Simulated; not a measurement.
# C2H7AsS: inversion of the pyramid at As4

Aim: the minimum-energy path and barrier of the inversion of the pyramid at As4. The ends are relaxed first, then joined by a nudged elastic band. SMILES of the start: CSC[AsH2].

Program: an electronic-structure code. Level of theory: RKS PBE-D4/def2-SVP. These are calculated values, not measurements.

### Step 1. The starting structure

Bond lengths: C1–S2 1.768 Å, S2–C3 1.825 Å, C3–As4 1.989 Å, C1–H5 1.151 Å, C1–H6 1.085 Å, C1–H7 1.114 Å, C3–H8 1.152 Å, C3–H9 1.052 Å, As4–H10 1.577 Å, As4–H11 1.649 Å. Angles (14 of 16 angles, heavy atoms first): C1–S2–C3 94.3°, S2–C3–As4 108.8°, S2–C1–H5 109.4°, S2–C1–H6 115.2°, S2–C1–H7 111.4°, S2–C3–H8 105.7°, S2–C3–H9 112.3°, As4–C3–H8 104.9°, As4–C3–H9 111.7°, C3–As4–H10 91.9°, C3–As4–H11 90.6°, H5–C1–H6 106.4°, H5–C1–H7 103.4°, H6–C1–H7 110.2°.

Structure file:

```xyz
11

C    -0.6705    1.5558   -0.0230
S     0.9713    1.1881   -0.5670
C     0.6901   -0.6135   -0.6428
As    0.9586   -1.3808    1.1730
H    -0.8184    2.6966    0.0043
H    -0.9217    1.1908    0.9672
H    -1.4307    1.2153   -0.7630
H     1.5553   -1.0377   -1.2735
H    -0.2579   -0.8543   -1.0303
H     0.6317   -2.8368    0.6638
H    -0.6425   -1.1805    1.5120
```

### Step 2. End point A

File input.yaml:

```yaml
crystal:
  periodic: [false, false, false]
  atoms:
    - { symbol: C, position_ang: [-0.6705, 1.5558, -0.023] }
    - { symbol: S, position_ang: [0.9713, 1.1881, -0.567] }
    - { symbol: C, position_ang: [0.6901, -0.6135, -0.6428] }
    - { symbol: As, position_ang: [0.9586, -1.3808, 1.173] }
    - { symbol: H, position_ang: [-0.8184, 2.6966, 0.0043] }
    - { symbol: H, position_ang: [-0.9217, 1.1908, 0.9672] }
    - { symbol: H, position_ang: [-1.4307, 1.2153, -0.763] }
    - { symbol: H, position_ang: [1.5553, -1.0377, -1.2735] }
    - { symbol: H, position_ang: [-0.2579, -0.8543, -1.0303] }
    - { symbol: H, position_ang: [0.6317, -2.8368, 0.6638] }
    - { symbol: H, position_ang: [-0.6425, -1.1805, 1.512] }
basis:
  gaussian: { orbitals: def2-SVP }
hamiltonian:
  xc: pbe
  dispersion: d4
relax:
  f_tol: 0.015
  max_steps: 40
```

Started as:

```console
$ dft run input.yaml --threads 2 --pin off --max-ram 3072MiB --backend cpu --events-out ev --progress --plain --runs-dir out
```

Standard output, shortened:

```text
Warning: RAYON_NUM_THREADS=2 ignored (pool sized by the plan → 2); use --threads N
[...]
Functional definition: PBE
[...]
1290 factors; their error is unknown
[...]
mean field -73834.65424813 eV, -2713.3734966928 hartree, gradient 2.0e-5 eV, S^2 0.000000; 0 other end points of the search recorded, 0 dependent functions left out
[...]
reference -73834.65428035 eV, -2713.3734978766 hartree; 34, 34 occupied and 79, 79 virtual orbitals, 1290 factors
relax step   1: F+E_penalty+E_count = -73834.92178426 eV  Δ(F+E_penalty+E_count) = +0.000e0 eV  max|allowed force component| = 3.658e0 eV/Å  Δτ_max = 0.0000 Å  (30 SCF iters, accepted)
[...]
relax step   3: F+E_penalty+E_count = -73835.26762409 eV  Δ(F+E_penalty+E_count) = -5.545e-2 eV  max|allowed force component| = 4.051e-1 eV/Å  Δτ_max = 0.0654 Å  (30 SCF iters, accepted)
[...]
relax step   5: F+E_penalty+E_count = -73835.27832361 eV  Δ(F+E_penalty+E_count) = -3.933e-3 eV  max|allowed force component| = 6.244e-2 eV/Å  Δτ_max = 0.0564 Å  (29 SCF iters, accepted)
[...]
relax step   7: F+E_penalty+E_count = -73835.28203897 eV  Δ(F+E_penalty+E_count) = -1.572e-3 eV  max|allowed force component| = 2.362e-2 eV/Å  Δτ_max = 0.0563 Å  (29 SCF iters, accepted)
[...]
relax step   9: F+E_penalty+E_count = -73835.28297123 eV  Δ(F+E_penalty+E_count) = -2.998e-4 eV  max|allowed force component| = 3.948e-2 eV/Å  Δτ_max = 0.0433 Å  (30 SCF iters, accepted)
[...]
relax step  11: F+E_penalty+E_count = -73835.28314561 eV  Δ(F+E_penalty+E_count) = -9.797e-5 eV  max|allowed force component| = 5.141e-3 eV/Å  Δτ_max = 0.0094 Å  (31 SCF iters, accepted)
1290 factors; their error is unknown
[...]
mean field -73835.02195250 eV, -2713.3870095789 hartree, gradient 1.1e-5 eV, S^2 0.000000; 1 other end points of the search recorded, 0 dependent functions left out
[...]
reference -73835.02198510 eV, -2713.3870107768 hartree; 34, 34 occupied and 79, 79 virtual orbitals, 1290 factors
Total energy: -73835.28317821 eV, -2713.3966094468 hartree
Atom 0 at    -0.765890     1.591543    -0.020489 Å, force    -0.002430     0.005141    -0.003903 eV/Å
Atom 1 at     0.910110     1.174907    -0.588559 Å, force     0.000682    -0.004100     0.002312 eV/Å
Atom 2 at     0.797499    -0.638223    -0.667812 Å, force    -0.001442     0.001071    -0.001619 eV/Å
Atom 3 at     0.969279    -1.506724     1.141046 Å, force     0.000808    -0.000720     0.002045 eV/Å
Atom 4 at    -0.805577     2.695700     0.050517 Å, force    -0.000326    -0.000402     0.001889 eV/Å
Atom 5 at    -0.988321     1.165790     0.978547 Å, force     0.002788    -0.001939     0.000337 eV/Å
Atom 6 at    -1.533557     1.254808    -0.747110 Å, force    -0.000792    -0.000881    -0.000261 eV/Å
Atom 7 at     1.669042    -0.968013    -1.267647 Å, force     0.001025     0.000727    -0.000809 eV/Å
Atom 8 at    -0.122487    -0.952885    -1.200267 Å, force    -0.000076     0.000125    -0.000353 eV/Å
Atom 9 at     0.343842    -2.855397     0.708081 Å, force     0.000342    -0.000223     0.000064 eV/Å
Atom 10 at    -0.408640    -1.018505     1.634394 Å, force    -0.000580     0.001200     0.000299 eV/Å
Dipole moment:    -0.303498    -0.065438    -0.095222 e Å
```

Run time: 25 s. Hardware: 2 threads of Arm Neoverse V2, shared host; peak memory 0.16 GiB.

The steps of the relaxation:

| step | energy from step 1 (eV) | largest force component (eV/Å) |
| --- | --- | --- |
| 1 | 0.0000 | 3.6581 |
| 2 | -0.2904 | 0.7318 |
| 3 | -0.3458 | 0.4051 |
| 4 | -0.3526 | 0.1782 |
| 5 | -0.3565 | 0.0624 |
| 6 | -0.3587 | 0.0465 |
| 7 | -0.3603 | 0.0236 |
| 8 | -0.3609 | 0.0327 |
| 9 | -0.3612 | 0.0395 |
| 10 | -0.3613 | 0.0217 |
| 11 | -0.3614 | 0.0051 |

Step 1 is the start.

After: Bond lengths: C1–S2 1.818 Å, S2–C3 1.818 Å, C3–As4 2.014 Å, C1–H5 1.107 Å, C1–H6 1.109 Å, C1–H7 1.109 Å, C3–H8 1.108 Å, C3–H9 1.109 Å, As4–H10 1.548 Å, As4–H11 1.543 Å. Angles (14 of 16 angles, heavy atoms first): C1–S2–C3 100.7°, S2–C3–As4 112.7°, S2–C1–H5 106.4°, S2–C1–H6 112.2°, S2–C1–H7 111.3°, S2–C3–H8 105.8°, S2–C3–H9 110.8°, As4–C3–H8 106.9°, As4–C3–H9 112.3°, C3–As4–H10 95.2°, C3–As4–H11 94.3°, H5–C1–H6 108.5°, H5–C1–H7 108.7°, H6–C1–H7 109.6°.

### Step 3. End point B

The second end starts from a geometry with the move made by hand.

Changes to input.yaml since step 2:

```diff
@@ -12,4 +12,4 @@
     - { symbol: H, position_ang: [-0.2579, -0.8543, -1.0303] }
-    - { symbol: H, position_ang: [0.6317, -2.8368, 0.6638] }
-    - { symbol: H, position_ang: [-0.6425, -1.1805, 1.512] }
+    - { symbol: H, position_ang: [2.48338, -1.66193, 0.88646] }
+    - { symbol: H, position_ang: [1.38038, 0.103, 1.75524] }
 basis:
```

Started as:

```console
$ dft run input.yaml --threads 2 --pin off --max-ram 3072MiB --backend cpu --events-out ev --progress --plain --runs-dir out
```

Standard output, shortened:

```text
Warning: RAYON_NUM_THREADS=2 ignored (pool sized by the plan → 2); use --threads N
[...]
[... 1 set-up line as earlier in the session ...]
[...]
1290 factors; their error is unknown
[...]
mean field -73834.48608682 eV, -2713.3673168785 hartree, gradient 5.7e-5 eV, S^2 0.000000; 0 other end points of the search recorded, 0 dependent functions left out
[...]
reference -73834.48611908 eV, -2713.3673180641 hartree; 34, 34 occupied and 79, 79 virtual orbitals, 1290 factors
relax step   1: F+E_penalty+E_count = -73834.75698744 eV  Δ(F+E_penalty+E_count) = +0.000e0 eV  max|allowed force component| = 3.669e0 eV/Å  Δτ_max = 0.0000 Å  (28 SCF iters, accepted)
[...]
relax step   5: F+E_penalty+E_count = -73835.21657399 eV  Δ(F+E_penalty+E_count) = -3.788e-3 eV  max|allowed force component| = 1.425e-1 eV/Å  Δτ_max = 0.0782 Å  (29 SCF iters, accepted)
[...]
Atom 1 at     0.848248     1.075765    -1.026488 Å, force    -0.004448    -0.003683     0.002283 eV/Å
Atom 2 at     0.750893    -0.721019    -0.781559 Å, force    -0.004190     0.008854     0.001563 eV/Å
Atom 3 at     1.263463    -1.521260     0.993240 Å, force    -0.000356    -0.005150     0.000296 eV/Å
Atom 4 at    -0.529630     2.749057    -0.046726 Å, force    -0.001331    -0.000176    -0.000426 eV/Å
Atom 5 at    -0.330924     1.377589     1.102526 Å, force    -0.002214     0.001468    -0.006834 eV/Å
Atom 6 at    -1.484649     1.240716    -0.289663 Å, force     0.004089     0.002209     0.001574 eV/Å
Atom 7 at     1.447920    -1.156882    -1.525540 Å, force     0.002860    -0.000792     0.002421 eV/Å
Atom 8 at    -0.263534    -1.099320    -1.031920 Å, force     0.003239     0.000570     0.003307 eV/Å
Atom 9 at     2.433194    -0.545992     1.224359 Å, force    -0.002879     0.000925    -0.003177 eV/Å
Atom 10 at     0.310337    -0.642928     1.828351 Å, force     0.001665     0.000250    -0.003878 eV/Å
Dipole moment:    -0.213232     0.002921     0.054222 e Å
```

It took 37 s on 2 threads of Arm Neoverse V2, shared host; peak memory 0.16 GiB.

Relaxation path:

| step | energy from step 1 (eV) | largest force component (eV/Å) |
| --- | --- | --- |
| 1 | 0.0000 | 3.6690 |
| 2 | -0.4055 | 0.8358 |
| 3 | -0.4441 | 0.4365 |
| 4 | -0.4558 | 0.1675 |
| 5 | -0.4596 | 0.1425 |
| 6 | -0.4715 | 0.0810 |
| 7 | -0.4770 | 0.4259 |
| 8 | -0.5119 | 0.1157 |
| 9 | -0.5217 | 0.1514 |
| 10 | -0.5298 | 0.2472 |
| 11 | -0.5407 | 0.0558 |
| 12 | -0.5422 | 0.1785 |
| 13 | -0.5443 | 0.0532 |
| 14x | -0.5433 | 0.1185 |
| 15 | -0.5448 | 0.0081 |
| 16 | -0.5449 | 0.0144 |
| 17 | -0.5449 | 0.0089 |

Step 1 is the start. 1 step was tried and not accepted (marked x).

After: Bond lengths: C1–S2 1.815 Å, S2–C3 1.816 Å, C3–As4 2.013 Å, C1–H5 1.107 Å, C1–H6 1.110 Å, C1–H7 1.110 Å, C3–H8 1.109 Å, C3–H9 1.111 Å, As4–H10 1.540 Å, As4–H11 1.542 Å. Angles (14 of 16 angles, heavy atoms first): C1–S2–C3 101.0°, S2–C3–As4 119.9°, S2–C1–H5 106.4°, S2–C1–H6 111.7°, S2–C1–H7 111.7°, S2–C3–H8 105.4°, S2–C3–H9 110.8°, As4–C3–H8 106.0°, As4–C3–H9 107.2°, C3–As4–H10 94.2°, C3–As4–H11 95.4°, H5–C1–H6 108.6°, H5–C1–H7 108.7°, H6–C1–H7 109.6°.

### Step 4. Nudged elastic band

crystal.atoms is end A as relaxed above, and neb.final_atoms is end B, turned to lie on A. With 7 inner images the band has 9 in all. The start path is listed, through a guess of the saddle.

File input.yaml:

```yaml
crystal:
  periodic: [false, false, false]
  atoms:
    - { symbol: C, position_ang: [-0.76589, 1.591543, -0.020489] }
    - { symbol: S, position_ang: [0.91011, 1.174907, -0.588559] }
    - { symbol: C, position_ang: [0.797499, -0.638223, -0.667812] }
    - { symbol: As, position_ang: [0.969279, -1.506724, 1.141046] }
    - { symbol: H, position_ang: [-0.805577, 2.6957, 0.050517] }
    - { symbol: H, position_ang: [-0.988321, 1.16579, 0.978547] }
    - { symbol: H, position_ang: [-1.533557, 1.254808, -0.74711] }
    - { symbol: H, position_ang: [1.669042, -0.968013, -1.267647] }
    - { symbol: H, position_ang: [-0.122487, -0.952885, -1.200267] }
    - { symbol: H, position_ang: [0.343842, -2.855397, 0.708081] }
    - { symbol: H, position_ang: [-0.40864, -1.018505, 1.634394] }
basis:
  gaussian: { orbitals: def2-SVP }
hamiltonian:
  xc: pbe
  dispersion: d4
neb:
  order_check: false
  images: 7
  f_tol: 0.05
  max_iterations: 60
  final_atoms:
    - { symbol: C, position_ang: [-0.68506217, 1.51117122, 0.08160297] }
    - { symbol: S, position_ang: [0.95397555, 0.98383577, -0.49302163] }
    - { symbol: C, position_ang: [0.65126375, -0.77225434, -0.8428988] }
    - { symbol: As, position_ang: [0.31681002, -2.05447413, 0.67271272] }
    - { symbol: H, position_ang: [-0.60196509, 2.58917423, 0.319582] }
    - { symbol: H, position_ang: [-0.99190855, 0.96840891, 0.99947361] }
    - { symbol: H, position_ang: [-1.45687702, 1.37824057, -0.70459451] }
    - { symbol: H, position_ang: [1.56855442, -1.13273875, -1.35079617] }
    - { symbol: H, position_ang: [-0.18422909, -0.8926293, -1.56561313] }
    - { symbol: H, position_ang: [1.33789837, -1.38747111, 1.61362707] }
    - { symbol: H, position_ang: [-0.84316019, -1.24826207, 1.29062686] }
  initial_path:
    images:
      - { positions_ang: [[-0.76589, 1.591543, -0.020489], [0.91011, 1.174907, -0.588559], [0.797499, -0.638223, -0.667812], [0.969279, -1.506724, 1.141046], [-0.805577, 2.6957, 0.050517], [-0.988321, 1.16579, 0.978547], [-1.533557, 1.254808, -0.74711], [1.669042, -0.968013, -1.267647], [-0.122487, -0.952885, -1.200267], [0.343842, -2.855397, 0.708081], [-0.40864, -1.018505, 1.634394]] }
      - { positions_ang: [[-0.74790724, 1.57337045, -0.01754208], [0.9267463, 1.14076701, -0.52453017], [0.73704071, -0.65527264, -0.66655778], [0.84017394, -1.54996793, 1.12310791], [-0.79023216, 2.68678548, 0.07036045], [-1.02523821, 1.14502611, 0.95411296], [-1.48727025, 1.27554595, -0.78335046], [1.61995776, -1.01408955, -1.25025143], [-0.17505216, -0.91598398, -1.20459682], [0.57324621, -2.86956933, 0.65841256], [-0.40616489, -0.87361056, 1.66153585]] }
      - { positions_ang: [[-0.72992448, 1.5551979, -0.01459517], [0.9433826, 1.10662702, -0.46050134], [0.67658242, -0.67232229, -0.66530356], [0.71106887, -1.59321187, 1.10516982], [-0.77488732, 2.67787097, 0.09020391], [-1.06215543, 1.12426223, 0.92967893], [-1.4409835, 1.2962839, -0.81959092], [1.57087353, -1.06016611, -1.23285587], [-0.22761731, -0.87908297, -1.20892664], [0.80265041, -2.88374167, 0.60874412], [-0.40368979, -0.72871611, 1.6886777]] }
      - { positions_ang: [[-0.71194171, 1.53702535, -0.01164825], [0.9600189, 1.07248703, -0.3964725], [0.61612413, -0.68937193, -0.66404934], [0.58196381, -1.6364558, 1.08723174], [-0.75954249, 2.66895645, 0.11004736], [-1.09907264, 1.10349834, 0.90524489], [-1.39469675, 1.31702185, -0.85583138], [1.52178929, -1.10624266, -1.2154603], [-0.28018247, -0.84218195, -1.21325645], [1.03205462, -2.897914, 0.55907568], [-0.40121468, -0.58382167, 1.71581956]] }
      - { positions_ang: [[-0.69395895, 1.5188528, -0.00870134], [0.9766552, 1.03834704, -0.33244367], [0.55566584, -0.70642158, -0.66279512], [0.45285875, -1.67969974, 1.06929365], [-0.74419765, 2.66004193, 0.12989082], [-1.13598986, 1.08273445, 0.88081086], [-1.34841, 1.3377598, -0.89207184], [1.47270505, -1.15231921, -1.19806473], [-0.33274763, -0.80528094, -1.21758627], [1.26145882, -2.91208634, 0.50940724], [-0.39873958, -0.43892723, 1.74296141]] }
      - { positions_ang: [[-0.69173476, 1.51693241, 0.01387474], [0.97098528, 1.02471922, -0.37258816], [0.57956532, -0.72287977, -0.70782104], [0.41884656, -1.77339333, 0.97014842], [-0.70863951, 2.64232501, 0.17731361], [-1.09996953, 1.05415307, 0.91047654], [-1.37552675, 1.34787999, -0.8452025], [1.49666739, -1.14742409, -1.23624759], [-0.29561799, -0.82711803, -1.30459299], [1.28056871, -2.53093253, 0.7854622], [-0.50984473, -0.64126094, 1.62987777]] }
      - { positions_ang: [[-0.68951056, 1.51501201, 0.03645082], [0.96531537, 1.0110914, -0.41273265], [0.60346479, -0.73933796, -0.75284696], [0.38483438, -1.86708693, 0.87100319], [-0.67308137, 2.62460808, 0.22473641], [-1.0639492, 1.02557168, 0.94014223], [-1.40264351, 1.35800018, -0.79833317], [1.52062973, -1.14252898, -1.27443045], [-0.25848836, -0.84895512, -1.3915997], [1.2996786, -2.14977872, 1.06151716], [-0.62094988, -0.84359465, 1.51679414]] }
      - { positions_ang: [[-0.68728637, 1.51309162, 0.0590269], [0.95964546, 0.99746359, -0.45287714], [0.62736427, -0.75579615, -0.79787288], [0.3508222, -1.96078053, 0.77185795], [-0.63752323, 2.60689115, 0.2721592], [-1.02792888, 0.9969903, 0.96980792], [-1.42976026, 1.36812037, -0.75146384], [1.54459208, -1.13763386, -1.31261331], [-0.22135872, -0.87079221, -1.47860642], [1.31878849, -1.76862492, 1.33757212], [-0.73205504, -1.04592836, 1.4037105]] }
      - { positions_ang: [[-0.68506217, 1.51117122, 0.08160297], [0.95397555, 0.98383577, -0.49302163], [0.65126375, -0.77225434, -0.8428988], [0.31681002, -2.05447413, 0.67271272], [-0.60196509, 2.58917423, 0.319582], [-0.99190855, 0.96840891, 0.99947361], [-1.45687702, 1.37824057, -0.70459451], [1.56855442, -1.13273875, -1.35079617], [-0.18422909, -0.8926293, -1.56561313], [1.33789837, -1.38747111, 1.61362707], [-0.84316019, -1.24826207, 1.29062686]] }
```

Started as:

```console
$ dft run input.yaml --threads 2 --pin off --max-ram 3072MiB --backend cpu --events-out ev --progress --plain --runs-dir out
```

Standard output, shortened:

```text
Warning: RAYON_NUM_THREADS=2 ignored (pool sized by the plan → 2); use --threads N
[...]
[... 1 set-up line as earlier in the session ...]
[...]
1290 factors; their error is unknown
[...]
mean field -73835.02195841 eV, -2713.3870097962 hartree, gradient 2.2e-5 eV, S^2 0.000000; 0 other end points of the search recorded, 0 dependent functions left out
[...]
reference -73835.02199105 eV, -2713.3870109957 hartree; 34, 34 occupied and 79, 79 virtual orbitals, 1290 factors
1290 factors; their error is unknown
[...]
mean field -73835.03862754 eV, -2713.3876223754 hartree, gradient 7.8e-5 eV, S^2 0.000000; 0 other end points of the search recorded, 0 dependent functions left out
[...]
reference -73835.03865969 eV, -2713.3876235569 hartree; 34, 34 occupied and 79, 79 virtual orbitals, 1290 factors
NEB end point (image 0): max|allowed force component| = 5.170e-3 eV/Å (the criterion of neb.relax_end_points is 1.000e-2)
[...]
mean field -73831.31811457 eV, -2713.2508960456 hartree, gradient 1.4e-5 eV, S^2 0.000000; 4 other end points of the search recorded, 0 dependent functions left out
[...]
reference -73831.31814635 eV, -2713.2508972134 hartree; 34, 34 occupied and 79, 79 virtual orbitals, 1290 factors
1290 factors; their error is unknown
mean field -73830.26272326 eV, -2713.2121111304 hartree, gradient 2.0e-5 eV, S^2 0.000000; 0 other end points of the search recorded, 0 dependent functions left out
[...]
reference -73830.26275546 eV, -2713.2121123135 hartree; 34, 34 occupied and 79, 79 virtual orbitals, 1290 factors
1290 factors; their error is unknown
[...]
mean field -73826.80013628 eV, -2713.0848634058 hartree, gradient 7.0e-5 eV, S^2 0.000000; 0 other end points of the search recorded, 0 dependent functions left out
[...]
reference -73826.80016831 eV, -2713.0848645831 hartree; 34, 34 occupied and 79, 79 virtual orbitals, 1290 factors
1290 factors; their error is unknown
mean field -73832.20224331 eV, -2713.2833871775 hartree, gradient 7.2e-5 eV, S^2 0.000000; 0 other end points of the search recorded, 0 dependent functions left out
[...]
```

### Step 5. The log goes on: band between the two ends

Output, continued, shortened:

```text
reference -73832.20227519 eV, -2713.2833883492 hartree; 34, 34 occupied and 79, 79 virtual orbitals, 1290 factors
NEB iter   1: max|band force component| = 3.955e1 eV/Å  barrier→ = 8.2151 eV  barrier← = 8.2339 eV  Δτ_max = 0.2000 Å  (352 SCF iters)
[...]
NEB iter   9: max|band force component| = 1.539e0 eV/Å  barrier→ = 1.4847 eV  barrier← = 1.5035 eV  Δτ_max = 0.0499 Å  (204 SCF iters)
[...]
NEB iter  17: max|band force component| = 6.752e-2 eV/Å  barrier→ = 1.8767 eV  barrier← = 1.8955 eV  CI = image 3  Δτ_max = 0.0405 Å  (208 SCF iters)
[...]
NEB iter  25: max|band force component| = 2.677e-1 eV/Å  barrier→ = 1.8046 eV  barrier← = 1.8234 eV  CI = image 3  Δτ_max = 0.1622 Å  (204 SCF iters)
[...]
NEB iter  33: max|band force component| = 1.044e-1 eV/Å  barrier→ = 1.7110 eV  barrier← = 1.7298 eV  CI = image 3  Δτ_max = 0.0500 Å  (202 SCF iters)
[...]
Atom 2 at     0.497330    -0.713693    -0.875767 Å, force    -0.000780     0.011897    -0.004626 eV/Å
Atom 3 at     0.339426    -1.592838     0.866981 Å, force     0.000127    -0.005779     0.004636 eV/Å
Atom 4 at    -0.322807     2.745794     0.310694 Å, force    -0.001255     0.001022     0.001943 eV/Å
Atom 5 at    -0.686340     1.078143     0.928211 Å, force     0.000721     0.002952     0.000104 eV/Å
Atom 6 at    -1.474604     1.688153    -0.597486 Å, force     0.001133     0.000518    -0.000592 eV/Å
Atom 7 at     1.296731    -1.197996    -1.467196 Å, force    -0.000300    -0.002355    -0.000952 eV/Å
Atom 8 at    -0.473238    -0.936982    -1.366897 Å, force     0.002668     0.000273    -0.000077 eV/Å
Atom 9 at     1.495162    -1.661732     1.808620 Å, force    -0.000541     0.001333    -0.000406 eV/Å
Atom 10 at    -0.939016    -2.238276     1.289595 Å, force     0.000133     0.000943     0.000646 eV/Å
Dipole moment:    -0.215008    -0.045793     0.017297 e Å
this run last wrote the band of iteration 35 to <dir>
```

Wall time 7.8 min (2 threads of Arm Neoverse V2, shared host); peak memory 0.17 GiB.

(Continued in part 2 of 2.)
